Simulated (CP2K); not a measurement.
# CHBBrNO (SMILES [H]/N=C1/OB1Br): GFN0-xTB

What is the energy difference between two shapes of CHBBrNO at GFN0-xTB? The job is set up through an ASE script.

The results are computed with CP2K 2026.2.

2 further runs of the same task are left out: 1 that didn't finish, 1 set aside as unsound or not needed.

## Step 1: Starting point

CHBBrNO has 6 atoms, charge 0, and is taken as a singlet. As SMILES, `[H]/N=C1/OB1Br`. The shape is that of a GFN2-xTB optimisation.

Bond lengths: N1–C2 1.241 Å, C2–O3 1.396 Å, C2–B4 1.481 Å, O3–B4 1.372 Å, B4–Br5 1.839 Å, N1–H6 1.016 Å. Angles: N1–C2–O3 129.6°, N1–C2–B4 173.5°, O3–C2–B4 56.9°, C2–O3–B4 64.7°, C2–B4–O3 58.4°, C2–B4–Br5 165.6°, O3–B4–Br5 136.0°, C2–N1–H6 115.4°.

## Step 2: Energy and gradient at GFN0-xTB

molecule.xyz

```xyz
6

N     -0.668580    -0.574860     1.436390
C     -0.105450    -0.224360     0.387930
O      1.022380    -0.758670    -0.238220
B      0.449300     0.312430    -0.876360
Br     0.786250     1.273930    -2.406970
H     -1.483900    -0.028460     1.697230
```

calc.py

```python
import numpy as np
from ase.io import read
from ase.calculators.cp2k import CP2K

atoms = read("molecule.xyz")
atoms.set_cell([18.5, 18.0, 20.1])
atoms.center()
template = """
&FORCE_EVAL
  METHOD QUICKSTEP
  &DFT
    CHARGE 0
    MULTIPLICITY 1
    &QS
      METHOD XTB
      EPS_DEFAULT 1.0E-10
      &XTB
        GFN_TYPE 0
        CHECK_ATOMIC_CHARGES F
      &END XTB
    &END QS
    &POISSON
      PERIODIC NONE
      POISSON_SOLVER ANALYTIC
    &END POISSON
    &SCF
      SCF_GUESS ATOMIC
      EPS_SCF 1.0E-06
      MAX_SCF 150
      ADDED_MOS 4
      &DIAGONALIZATION
        ALGORITHM STANDARD
      &END DIAGONALIZATION
      &MIXING
        METHOD DIRECT_P_MIXING
        ALPHA 0.4
      &END MIXING
    &END SCF
    &PRINT
      &MOMENTS
        PERIODIC F
        REFERENCE COM
        MAX_MOMENT 1
      &END MOMENTS
      &MO ON
        ENERGIES T
        OCCUPATION_NUMBERS T
        NDIGITS 6
        &EACH
          QS_SCF 0
        &END EACH
        ADD_LAST NUMERIC
      &END MO
      &HIRSHFELD OFF
      &END HIRSHFELD
    &END PRINT
  &END DFT
  &SUBSYS
  &END SUBSYS
&END FORCE_EVAL
"""
calculator = CP2K(command="cp2k.psmp -s", label="molecule", inp=template, basis_set=None, basis_set_file=None, potential_file=None, pseudo_potential=None, xc=None, cutoff=None, max_scf=None, charge=None, uks=False,
            force_eval_method=None, print_level="LOW", poisson_solver=None, stress_tensor=False)
atoms.calc = calculator
print("E / eV:", round(atoms.get_potential_energy(), 6))
forces = atoms.get_forces()
print(np.array2string(forces, precision=5, suppress_small=True))
print("largest force / (eV/A): %.4f" % np.linalg.norm(forces, axis=1).max())
```

Launch:

```console
$ OMP_NUM_THREADS=1 python calc.py
```

Output:

```text
E / eV: -375.898908
[[-1.27197 -0.67889  2.23638]
 [ 2.13515  0.52172 -3.01817]
 [-0.72566 -0.29132  1.16357]
 [ 0.01271  0.20808 -0.26301]
 [-0.13568  0.35084 -0.26688]
 [-0.01455 -0.11043  0.14812]]
largest force / (eV/A): 3.7337
```

molecule.out (excerpt; [...] marks lines left out):

```text
CP2K| version string:                                       CP2K version 2026.2
[...]
 GLOBAL| Method name                                                        CP2K
[...]
 GLOBAL| Run type                                                   ENERGY_FORCE
[...]
 *** WARNING in qs_kind_types.F:2330 :: Information provided in the input ***
 *** file regarding BASIS for KIND <N> will be ignored!                   ***
 *** WARNING in qs_kind_types.F:2330 :: Information provided in the input ***
 *** file regarding BASIS for KIND <C> will be ignored!                   ***
 *** WARNING in qs_kind_types.F:2330 :: Information provided in the input ***
 *** file regarding BASIS for KIND <O> will be ignored!                   ***
 *** WARNING in qs_kind_types.F:2330 :: Information provided in the input ***
 *** file regarding BASIS for KIND <B> will be ignored!                   ***
 *** WARNING in qs_kind_types.F:2330 :: Information provided in the input ***
[... 2 lines left out ...]
 *** WARNING in qs_kind_types.F:2330 :: Information provided in the input ***
[... 40 lines left out ...]
  Core Hamiltonian energy:                                    -13.82918872075033
[...]
 TB_DIPOLE| Moment [Debye]          0.58723695       1.97920025      -3.01612504
 TB_DIPOLE| Derivative [a.u.]       0.00000000       0.00000000       0.00000000
[...]
 ENERGY| Total FORCE_EVAL ( QS ) energy [hartree]            -13.814031277222593
[...]
```

Run time: 1.7 s. Hardware: 1 thread of Intel Xeon Platinum 8375C at 2.90GHz (Ice Lake), shared host; peak memory 0.19 GiB.

## Step 3: The distorted shape

molecule.xyz

```xyz
6

N     -0.523776    -0.838874     1.337788
C     -0.075112    -0.342700     0.356438
O      1.106290    -0.699403    -0.205792
B      0.507547     0.299006    -0.764066
Br     0.863514     1.215852    -2.596962
H     -1.346582    -0.015568     1.758689
```

calc.py

```python
import numpy as np
from ase.io import read
from ase.calculators.cp2k import CP2K

atoms = read("molecule.xyz")
atoms.set_cell([18.5, 18.1, 20.4])
atoms.center()
template = """
&FORCE_EVAL
   METHOD QUICKSTEP
   &DFT
      &QS
         METHOD XTB
         EPS_DEFAULT 1.0E-10
         &XTB
            GFN_TYPE 0
            CHECK_ATOMIC_CHARGES F
         &END XTB
      &END QS
      # cluster boundary conditions
      &POISSON
         PERIODIC NONE
         POISSON_SOLVER ANALYTIC
      &END POISSON
      &SCF
         SCF_GUESS ATOMIC
         EPS_SCF 1.0E-06
         MAX_SCF 150
         ADDED_MOS 4
         &DIAGONALIZATION
            ALGORITHM STANDARD
         &END DIAGONALIZATION
         &MIXING
            METHOD DIRECT_P_MIXING
            ALPHA 0.4
         &END MIXING
      &END SCF
      # extra output
      &PRINT
         &MOMENTS
            PERIODIC F
            REFERENCE COM
            MAX_MOMENT 1
         &END MOMENTS
         &MO ON
            ENERGIES T
            OCCUPATION_NUMBERS T
            NDIGITS 6
            &EACH
               QS_SCF 0
            &END EACH
            ADD_LAST NUMERIC
         &END MO
         &HIRSHFELD OFF
         &END HIRSHFELD
      &END PRINT
   &END DFT
   &SUBSYS
   &END SUBSYS
&END FORCE_EVAL
"""
calc = CP2K(command="cp2k.psmp -s", label="job", inp=template, basis_set=None, basis_set_file=None, potential_file=None, pseudo_potential=None, xc=None, cutoff=None, max_scf=None, charge=None, uks=False,
            force_eval_method=None, print_level="LOW", poisson_solver=None, stress_tensor=False)
atoms.calc = calc
print("E / eV:", round(atoms.get_potential_energy(), 6))
forces = atoms.get_forces()
print(np.array2string(forces, precision=5, suppress_small=True))
print("largest force / (eV/A): %.4f" % np.linalg.norm(forces, axis=1).max())
```

Launch:

```console
$ OMP_NUM_THREADS=1 python calc.py
```

Output:

```text
E / eV: -374.43321
[[-5.38108  0.42146  7.01628]
 [ 1.88226  1.82647 -3.59114]
 [ 1.95481 -2.18857  0.1216 ]
 [ 0.46807  3.2004  -4.47956]
 [-0.48509 -0.54618  1.5917 ]
 [ 1.56104 -2.71359 -0.65887]]
largest force / (eV/A): 8.8522
```

job.out (excerpt; [...] marks lines left out):

```text
CP2K| version string:                                       CP2K version 2026.2
[...]
 GLOBAL| Method name                                                        CP2K
[...]
 GLOBAL| Run type                                                   ENERGY_FORCE
[...]
 *** WARNING in qs_kind_types.F:2330 :: Information provided in the input ***
 *** file regarding BASIS for KIND <N> will be ignored!                   ***
 *** WARNING in qs_kind_types.F:2330 :: Information provided in the input ***
 *** file regarding BASIS for KIND <C> will be ignored!                   ***
 *** WARNING in qs_kind_types.F:2330 :: Information provided in the input ***
 *** file regarding BASIS for KIND <O> will be ignored!                   ***
 *** WARNING in qs_kind_types.F:2330 :: Information provided in the input ***
 *** file regarding BASIS for KIND <B> will be ignored!                   ***
 *** WARNING in qs_kind_types.F:2330 :: Information provided in the input ***
[... 2 lines left out ...]
 *** WARNING in qs_kind_types.F:2330 :: Information provided in the input ***
[... 40 lines left out ...]
  Core Hamiltonian energy:                                    -13.80981929776262
[...]
 TB_DIPOLE| Moment [Debye]          0.27137702       1.10393534       0.00673486
 TB_DIPOLE| Derivative [a.u.]       0.00000000       0.00000000       0.00000000
[...]
 ENERGY| Total FORCE_EVAL ( QS ) energy [hartree]            -13.760167875980692
[...]
```

Run time: 1.7 s. Hardware: 1 thread of Intel Xeon Platinum 8375C at 2.90GHz (Ice Lake), shared host; peak memory 0.19 GiB.

## Step 4: Outcome

At GFN0-xTB:

| quantity | value |
| --- | --- |
| first shape: total energy | -13.81403 Eh |
| first shape: dipole moment (from atomic charges alone) | 3.66 D |
| first shape: HOMO energy | -10.40 eV |
| first shape: LUMO energy | -7.42 eV |
| first shape: HOMO–LUMO gap | 2.97 eV |
| first shape: dispersion energy | -3.87 kJ/mol |
| distorted shape: total energy | -13.76017 Eh |
| distorted shape: dipole moment (from atomic charges alone) | 1.14 D |
| distorted shape: HOMO energy | -10.50 eV |
| distorted shape: LUMO energy | -7.12 eV |
| distorted shape: HOMO–LUMO gap | 3.38 eV |
| distorted shape: dispersion energy | -3.80 kJ/mol |
| energy change with the atoms displaced | 1.466 eV |

What this shows: With the atoms displaced the energy rises by 1.47 eV (141 kJ/mol). The first shape isn't relaxed at this level, so the change isn't measured from a minimum. The dipole (first shape) comes from point charges on the atoms alone, without atomic dipoles, so it is partial. The dipole (distorted shape) comes from point charges on the atoms alone, without atomic dipoles, so it is partial.
